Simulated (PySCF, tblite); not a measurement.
# C7H13B2N: geometry, infrared bands and NMR shifts

What infrared bands and NMR shifts should C7H13B2N (`BN(B(C)C#C)C1CCC1`) show?

The runs use tblite 0.8.0 and PySCF 2.14.0, with density-fitted response routines of our own; the level of theory stands in each step. All values are computed, except where a source is named. Atoms count from 0, in the outputs and in this text.

## Step 1: Starting geometry

23 atoms, charge 0, multiplicity 1; geometry from: force field or distance geometry start.

Bonds of the start (Å): B0–N1 1.54, N1–B2 1.55, B2–C3 1.60, B2–C4 1.54, C4–C5 1.20, N1–C6 1.48, C6–C7 1.54, C7–C8 1.52, C8–C9 1.51, C9–C6 1.54, B0–H10 1.18, B0–H11 1.18, C3–H12 1.10, C3–H13 1.10, C3–H14 1.12, C5–H15 1.07, C6–H16 1.12, C7–H17 1.11, C7–H18 1.11, C8–H19 1.12, C8–H20 1.12, C9–H21 1.11, C9–H22 1.11.

## Step 2: Relaxing the molecule with GFN2-xTB

What the job is given:

```
{"job": {"kind": "relax", "xc": "GFN2-xTB", "basis": "xTB"}, "charge": 0, "multiplicity": 1}
B      0.485900    -1.592400    -1.509500
N      0.093100    -0.273100    -0.819900
B      1.405000     0.502900    -0.542300
C      1.611800     1.920900    -1.257800
C      2.460700    -0.010800     0.451000
C      3.287500    -0.414000     1.214700
C     -0.628400    -0.546900     0.442900
C     -1.219700     0.717500     1.082700
C     -2.623600     0.166700     0.858100
C     -2.052600    -1.078700     0.214200
H      1.126000    -2.406900    -0.953200
H      0.075200    -1.812100    -2.596600
H      2.532600     1.885400    -1.851000
H      0.751900     2.143500    -1.907800
H      1.701900     2.712900    -0.474400
H      4.019000    -0.767500     1.909200
H     -0.056200    -1.166500     1.181400
H     -0.973300     0.800800     2.156800
H     -1.044700     1.645100     0.500400
H     -3.151500    -0.048400     1.816800
H     -3.221100     0.793200     0.147800
H     -2.329100    -1.154400    -0.862600
H     -2.255000    -1.990100     0.809100
```

Started as:

```console
$ OMP_NUM_THREADS=1 python probes_run.py task.json out
```

This one command runs all jobs of the session in turn.

Log:

```text
step      E/eV     max force
  0    -732.08980    2.224
  1    -732.23552    4.082
  2    -732.35479    1.565
  3    -732.42957    0.395
  4    -732.46280    0.342
  5    -732.48770    0.369
  6    -732.50854    0.438
  7    -732.53779    0.433
  8    -732.57049    0.422
  9    -732.60382    0.532
 10    -732.64398    0.709
 11    -732.70670    0.902
 12    -732.79718    1.018
 13    -732.91951    1.010
 14    -733.04558    0.832
 15    -733.14433    0.765
 16    -733.21464    0.679
 17    -733.25792    1.131
 18    -733.34421    0.940
 19    -733.40802    0.574
 20    -733.49014    0.512
 21    -733.52161    0.567
 22    -733.57795    0.547
 23    -733.61395    0.318
 24    -733.63067    0.269
 25    -733.64812    0.357
 26    -733.66025    0.299
 27    -733.67237    0.234
 28    -733.68637    0.252
 29    -733.70360    0.329
 30    -733.71823    0.307
 31    -733.72904    0.187
 32    -733.73630    0.166
 33    -733.74240    0.161
 34    -733.74814    0.172
 35    -733.75303    0.169
 36    -733.75767    0.174
 37    -733.76267    0.183
 38    -733.76798    0.163
 39    -733.77310    0.132
 40    -733.77778    0.139
 41    -733.78283    0.177
 42    -733.78888    0.196
 43    -733.79523    0.170
 44    -733.80063    0.146
 45    -733.80550    0.155
 46    -733.80997    0.140
 47    -733.81509    0.140
 48    -733.82001    0.137
 49    -733.82448    0.155
 50    -733.82829    0.122
 51    -733.83210    0.185
 52    -733.83610    0.140
 53    -733.84061    0.292
 54    -733.84478    0.139
 55    -733.84834    0.151
 56    -733.85112    0.147
 57    -733.85464    0.158
 58    -733.85952    0.173
 59    -733.86591    0.182
 60    -733.87326    0.236
 61    -733.88076    0.243
 62    -733.88728    0.214
 63    -733.89324    0.227
 64    -733.89916    0.167
 65    -733.90545    0.174
 66    -733.91156    0.233
 67    -733.91774    0.181
 68    -733.92425    0.189
 69    -733.93226    0.243
 70    -733.94167    0.235
 71    -733.95453    0.377
 72    -733.96495    0.268
 73    -733.97527    0.304
 74    -733.98127    0.207
 75    -733.98875    0.376
 76    -733.99279    0.193
 77    -733.99669    0.255
 78    -734.00049    0.135
 79    -734.00351    0.147
 80    -734.00675    0.110
 81    -734.01016    0.165
 82    -734.01296    0.131
 83    -734.01548    0.115
 84    -734.01761    0.106
 85    -734.01951    0.328
 86    -734.02117    0.113
 87    -734.02305    0.087
 88    -734.02504    0.152
 89    -734.02769    0.159
 90    -734.02989    0.146
 91    -734.03216    0.129
 92    -734.03474    0.112
 93    -734.03742    0.125
 94    -734.03925    0.092
 95    -734.04087    0.185
 96    -734.04226    0.129
 97    -734.04419    0.086
 98    -734.04546    0.082
 99    -734.04751    0.071
100    -734.04850    0.067
101    -734.04981    0.062
102    -734.05082    0.064
103    -734.05187    0.064
104    -734.05287    0.057
105    -734.05389    0.074
106    -734.05488    0.080
107    -734.05576    0.127
108    -734.05650    0.090
109    -734.05710    0.078
110    -734.05760    0.049
111    -734.05804    0.044
112    -734.05854    0.088
113    -734.05911    0.074
114    -734.05976    0.067
115    -734.06045    0.055
116    -734.06112    0.073
117    -734.06176    0.097
118    -734.06238    0.074
119    -734.06291    0.044
120    -734.06339    0.049
121    -734.06389    0.080
122    -734.06442    0.083
123    -734.06493    0.050
124    -734.06544    0.044
125    -734.06594    0.081
126    -734.06659    0.113
127    -734.06741    0.110
128    -734.06822    0.071
129    -734.06887    0.051
130    -734.06938    0.044
131    -734.06976    0.041
132    -734.07004    0.034
133    -734.07027    0.030
134    -734.07041    0.028
135    -734.07049    0.024
136    -734.07057    0.022
137    -734.07068    0.026
138    -734.07078    0.024
139    -734.07088    0.020
140    -734.07095    0.020
141    -734.07101    0.023
142    -734.07107    0.023
143    -734.07115    0.023
144    -734.07127    0.029
145    -734.07146    0.033
146    -734.07170    0.033
147    -734.07195    0.031
148    -734.07215    0.035
149    -734.07233    0.034
150    -734.07253    0.032
151    -734.07274    0.032
152    -734.07291    0.022
153    -734.07307    0.029
154    -734.07323    0.033
155    -734.07338    0.030
156    -734.07351    0.020
157    -734.07361    0.020
158    -734.07371    0.024
159    -734.07386    0.033
160    -734.07407    0.048
161    -734.07434    0.045
162    -734.07460    0.032
163    -734.07484    0.032
164    -734.07507    0.045
165    -734.07533    0.045
166    -734.07561    0.042
167    -734.07587    0.028
168    -734.07601    0.028
169    -734.07621    0.033
170    -734.07634    0.023
171    -734.07644    0.019
172    -734.07650    0.015
173    -734.07655    0.018
174    -734.07660    0.026
175    -734.07667    0.021
176    -734.07677    0.019
177    -734.07686    0.021
178    -734.07697    0.037
179    -734.07707    0.021
180    -734.07722    0.020
181    -734.07754    0.034
182    -734.07766    0.035
183    -734.07790    0.039
184    -734.07809    0.048
185    -734.07829    0.032
186    -734.07854    0.039
187    -734.07872    0.041
188    -734.07889    0.024
189    -734.07898    0.026
190    -734.07902    0.024
191    -734.07907    0.021
192    -734.07911    0.019
193    -734.07914    0.018
194    -734.07916    0.011
195    -734.07918    0.011
196    -734.07919    0.007
```

Hardware: 1 thread of Intel Xeon at 2.50GHz, shared host.

The steps of the relaxation: (not every step is listed)

```csv
step,energy from step 0 (eV),largest force (eV/Å)
0,0.0000,2.2237
1,-0.1457,4.0820
2,-0.2650,1.5651
3,-0.3398,0.3949
4,-0.3730,0.3417
5,-0.3979,0.3690
6,-0.4187,0.4376
7,-0.4480,0.4335
8,-0.4807,0.4222
26,-1.5705,0.2991
44,-1.7108,0.1465
62,-1.7975,0.2144
80,-1.9170,0.1096
98,-1.9557,0.0816
116,-1.9713,0.0727
134,-1.9806,0.0276
152,-1.9831,0.0222
170,-1.9865,0.0228
188,-1.9891,0.0236
191,-1.9893,0.0206
192,-1.9893,0.0191
193,-1.9893,0.0175
194,-1.9894,0.0114
195,-1.9894,0.0114
196,-1.9894,0.0071
```

Close pairs (by a distance rule), those that changed most:

```csv
bond,before (Å),after (Å),change (Å)
B0–N1,1.540,1.407,-0.133
N1–B2,1.549,1.432,-0.117
C8–H20,1.120,1.088,-0.032
C3–H14,1.118,1.088,-0.030
C8–H19,1.115,1.088,-0.027
C9–H21,1.114,1.087,-0.027
C6–H16,1.121,1.096,-0.025
C7–H18,1.109,1.088,-0.021
```

The end geometry stands in the next job.

## Step 3: Infrared spectrum with GFN2-xTB

What the job is given:

```
{"job": {"kind": "ir", "xc": "GFN2-xTB", "basis": "xTB"}, "charge": 0, "multiplicity": 1}
B     -0.030919    -0.970866    -2.012641
N      0.232491    -0.353626    -0.776079
B      1.367799     0.493174    -0.564596
C      2.143674     1.215864    -1.743799
C      1.918002     0.694414     0.837123
C      2.439907     0.858006     1.910045
C     -0.544201    -0.743163     0.396074
C     -0.963874     0.373776     1.373600
C     -2.372701    -0.231999     1.428803
C     -2.034610    -1.076400     0.193115
H     -0.837155    -1.817920    -2.084391
H      0.578018    -0.664996    -2.961111
H      2.887492     0.543796    -2.169527
H      1.491470     1.521660    -2.556830
H      2.682227     2.093515    -1.392282
H      2.881306     0.999251     2.854734
H     -0.021932    -1.549169     0.923517
H     -0.416947     0.425927     2.310981
H     -0.944471     1.351553     0.896702
H     -2.532553    -0.836646     2.319060
H     -3.200575     0.465304     1.322325
H     -2.421293    -0.635570    -0.722625
H     -2.305907    -2.128901     0.227879
```

Log:

```text
mode    cm-1     km/mol
  1      47.8      0.32
  2      49.9      0.05
  3     100.8      0.47
  4     113.9      0.01
  5     130.4      0.13
  6     160.5      0.52
  7     204.5      0.18
  8     254.6      0.22
  9     297.8      0.72
 10     334.0      0.15
 11     361.1      0.85
 12     388.2      0.18
 13     445.8      5.28
 14     487.3      1.18
 15     522.8      6.95
 16     614.8      0.47
 17     670.3     18.30
 18     690.0     12.16
 19     693.0      5.31
 20     804.7      1.35
 21     818.2      1.83
 22     838.6     61.40
 23     857.7    127.56
 24     862.2     48.92
 25     893.0      3.44
 26     969.6      0.90
 27     986.6      1.01
 28    1031.4      0.36
 29    1036.5      0.77
 30    1084.3      2.66
 31    1099.4      7.12
 32    1123.3     10.40
 33    1133.7     90.30
 34    1183.4      1.79
 35    1197.8      0.86
 36    1200.9      7.27
 37    1227.9      9.19
 38    1242.9      1.31
 39    1246.4     10.29
 40    1258.4     11.92
 41    1280.4    217.66
 42    1310.9     29.80
 43    1355.4    448.55
 44    1385.0     20.70
 45    1471.0      1.15
 46    1473.3      0.08
 47    1491.1      1.17
 48    1494.2      0.16
 49    1497.0      3.24
 50    2205.1     33.64
 51    2627.1    170.02
 52    2667.5    154.02
 53    2905.7     42.74
 54    3000.9      4.55
 55    3011.6     23.53
 56    3012.4     15.20
 57    3018.3     41.33
 58    3021.8     72.92
 59    3027.0     33.80
 60    3031.2     59.34
 61    3033.8     39.18
 62    3048.1     28.11
 63    3356.8      2.56
```

Hardware: 1 thread of Intel Xeon at 2.50GHz, shared host.

Which atoms move in the most intense modes:

```
cm⁻¹  km/mol                                  atoms
 839    61.4   H12 34 %, B2 21 %, H13 16 %, C3 16 %
 858   127.6  H10 26 %, H11 22 %, B0 18 %, H14 11 %
1134    90.3                                B2 62 %
1280   217.7                       N1 33 %, B2 32 %
1355   448.6                       N1 44 %, B0 31 %
2627   170.0                               H10 87 %
2668   154.0                               H11 85 %
3022    72.9           H19 33 %, H22 26 %, H18 21 %
```

## Step 4: Nuclear shieldings: PBE0/pcSseg-1

Same as in step 3 but for these lines:

```diff
@@ -1,2 +1,2 @@
-{"job": {"kind": "ir", "xc": "GFN2-xTB", "basis": "xTB"}, "charge": 0, "multiplicity": 1}
+{"job": {"kind": "nmr", "xc": "PBE0", "basis": "pcSseg-1"}, "charge": 0, "multiplicity": 1}
 B     -0.030919    -0.970866    -2.012641
```

With the program's defaults for keys left out, this is: GIAO PBE0/pcSseg-1 NMR shielding, non-relativistic, gas phase.

Log:

```text
coarse grid: 18896 points
cycle   1  E = -378.3421784068  dE =  1.221e+00  |g| = 5.294e-01  |ddm| = 4.274e+00
cycle   2  E = -378.3251096603  dE =  1.707e-02  |g| = 5.980e-01  |ddm| = 1.038e+00
cycle   3  E = -378.4091494170  dE = -8.404e-02  |g| = 1.886e-01  |ddm| = 5.700e-01
cycle   4  E = -378.4176306146  dE = -8.481e-03  |g| = 4.902e-02  |ddm| = 1.555e-01
cycle   5  E = -378.4181901175  dE = -5.595e-04  |g| = 1.359e-02  |ddm| = 4.334e-02
cycle   6  E = -378.4182337696  dE = -4.365e-05  |g| = 3.530e-03  |ddm| = 1.466e-02
cycle   7  E = -378.4182364065  dE = -2.637e-06  |g| = 1.154e-03  |ddm| = 3.375e-03
final grid: 181704 points
cycle   8  E = -378.4776739140  dE = -7.800e-05  |g| = 9.961e-03  |ddm| = 4.677e-02
cycle   9  E = -378.4776658840  dE =  8.030e-06  |g| = 1.159e-02  |ddm| = 1.859e-02
cycle  10  E = -378.4776992237  dE = -3.334e-05  |g| = 1.520e-03  |ddm| = 1.012e-02
cycle  11  E = -378.4776996726  dE = -4.489e-07  |g| = 7.262e-04  |ddm| = 1.582e-03
cycle  12  E = -378.4776997972  dE = -1.245e-07  |g| = 1.921e-04  |ddm| = 6.160e-04
cycle  13  E = -378.4776998062  dE = -8.970e-09  |g| = 5.262e-05  |ddm| = 1.809e-04
cycle  14  E = -378.4776998068  dE = -6.041e-10  |g| = 1.790e-05  |ddm| = 5.146e-05
converged SCF energy = -378.4776998068

GIAO shielding tensors (ppm)
atom      isotropic    diamagn.    paramagn.     s11        s22        s33       span
  0 B       54.219     196.936    -142.717     14.588     25.293    122.777    108.189
  1 N       38.495     323.405    -284.910    -99.790     -1.591    216.866    316.655
  2 B       54.596     191.663    -137.067      2.761     51.802    109.226    106.465
  3 C      175.642     251.317     -75.674    161.425    175.100    190.402     28.977
  4 C       90.053     258.749    -168.696    -22.426     -2.670    295.256    317.682
  5 C       69.588     263.301    -193.713      7.062     24.142    177.559    170.497
  6 C      129.270     245.909    -116.639    104.657    129.453    153.700     49.043
  7 C      148.547     249.078    -100.531    131.597    143.393    170.650     39.054
  8 C      170.810     253.203     -82.393    161.384    168.422    182.624     21.241
  9 C      152.972     251.338     -98.366    137.496    146.727    174.695     37.199
 10 H       26.326      31.684      -5.358     22.583     26.034     30.362      7.780
 11 H       26.197      32.191      -5.994     23.732     25.788     29.072      5.340
 12 H       30.926      28.150       2.776     27.248     28.529     37.000      9.752
 13 H       30.857      30.911      -0.054     26.607     29.728     36.236      9.629
 14 H       30.736      28.528       2.207     26.585     30.126     35.496      8.911
 15 H       28.310      34.612      -6.302     24.550     25.565     34.816     10.267
 16 H       27.108      32.400      -5.291     24.192     27.507     29.625      5.433
 17 H       28.556      32.731      -4.175     23.430     28.696     33.543     10.113
 18 H       29.948      32.442      -2.494     26.497     30.445     32.903      6.405
 19 H       29.892      30.568      -0.676     26.663     27.324     35.689      9.026
 20 H       29.890      29.794       0.096     26.257     26.671     36.744     10.487
 21 H       29.728      32.271      -2.542     26.662     28.971     33.552      6.890
 22 H       29.081      30.757      -1.675     25.283     26.774     35.187      9.904
```

It took 2.5 min on 1 thread of Intel Xeon at 2.50GHz, shared host; peak memory 1.1 GiB.

Shifts follow as δ = σ(reference) − σ, with reference shieldings (ppm) from runs at the same level and on the same kind of geometry: 1H TMS 31.72, 13C TMS 186.9, 15N NH3 267.7, 11B BF3·OEt2 100.1. The references are single molecules in the gas phase, so shifts against H2O, NH3, PH3, H3PO4 or CFCl3 are not on the usual liquid scales and can be off by tens of ppm. Atoms listed in one row are averaged.

| atoms | environment | σ (ppm) | δ (ppm) | δ scaled to CDCl3 |
| --- | --- | --- | --- | --- |
| C5 | terminal alkyne carbon | 69.6 | 117.3 | 112.6 |
| C4 | alkyne carbon | 90.1 | 96.9 | 92.6 |
| C6 | sp3 CH bonded to N | 129.3 | 57.7 | 54.4 |
| C7, C9 | sp3 CH2 in a ring | 150.8 | 36.2 | 33.4 |
| C8 | sp3 CH2 in a ring | 170.8 | 16.1 | 13.8 |
| C3 | methyl carbon bonded to B | 175.6 | 11.3 | 9.1 |
| H10, H11 | hydrogen on a boron bonded to N | 26.26 | 5.46 | – |
| H16 | hydrogen on an sp3 CH bonded to N | 27.11 | 4.61 | 4.45 |
| H15 | hydrogen on a terminal alkyne carbon | 28.31 | 3.41 | 3.32 |
| H17, H22 | hydrogen on an sp3 CH2 in a ring | 28.82 | 2.90 | 2.84 |
| H18, H21 | hydrogen on an sp3 CH2 in a ring | 29.84 | 1.88 | 1.88 |
| H20 | hydrogen on an sp3 CH2 in a ring | 29.89 | 1.83 | 1.83 |
| H19 | hydrogen on an sp3 CH2 in a ring | 29.89 | 1.82 | 1.83 |
| H12, H13, H14 | hydrogen on a methyl carbon bonded to B | 30.84 | 0.88 | 0.93 |
| B0 | boron bonded to N, 2 H | 54.2 | 45.8 | – |
| B2 | boron bonded to 2 C, N | 54.6 | 45.5 | – |
| N1 | nitrogen bonded to C, 2 B | 38.5 | 229.2 | – |

The scaled column applies a straight-line fit of computed shieldings to shifts measured in CDCl3 (root-mean-square error 0.16 ppm for H, 1.9 ppm for C).

The run also stored atomic charges by several schemes (e):

```csv
atoms,Mulliken,IAO,Hirshfeld,ESP fit
B0,0.13,0.02,0.13,0.27
N1,-0.60,-0.27,-0.14,-0.56
B2,0.59,0.29,0.21,0.78
C3,-0.52,-0.57,-0.19,-0.73
C4,-0.06,-0.13,-0.10,-0.40
C5,-0.26,-0.19,-0.08,-0.22
C6,-0.08,-0.01,0.03,0.49
"C7, C9",-0.17,-0.27,-0.07,-0.15
C8,-0.21,-0.27,-0.07,-0.23
```

Mayer bond orders: B0–N1 1.23, N1–B2 1.09, B2–C3 1.05, B2–C4 0.96, C4–C5 2.53, N1–C6 0.86, C6–C7 1.03, C7–C8 1.05, C8–C9 1.05, C9–C6 1.03.

Ring of atoms C6, C7, C8, C9: NICS(0) -0.9, NICS(1) -0.9, NICS(1)zz 4.1 ppm (means of both faces).

## Step 5: Results

```
                                                               quantity                                               value
                              strongest single infrared mode (GFN2-xTB)                               1355 cm⁻¹, 449 km/mol
                                           zero-point energy (GFN2-xTB)                                      117.8 kcal/mol
13C shifts against TMS (PBE0/pcSseg-1, means over atoms taken as alike)             117.3, 96.9, 57.7, 36.2, 16.1, 11.3 ppm
 1H shifts against TMS (PBE0/pcSseg-1, means over atoms taken as alike)  5.46, 4.61, 3.41, 2.90, 1.88, 1.83, 1.82, 0.88 ppm
                            11B shifts against BF3·OEt2 (PBE0/pcSseg-1)                                      45.8, 45.5 ppm
                                 15N shifts against NH3 (PBE0/pcSseg-1)                                           229.2 ppm
```

**Reading.** Relaxing lowered the energy by 1.989 eV in 196 steps; the close pair that moved most is B0–N1, from 1.540 to 1.407 Å. All 63 modes are real, so the xTB geometry is a minimum. The strongest single mode, at 1355 cm⁻¹, moves mainly N1 and B0. GFN2-xTB is a fitted tight-binding method: band positions and strengths are rough. Its intensities can rank the bands wrongly.
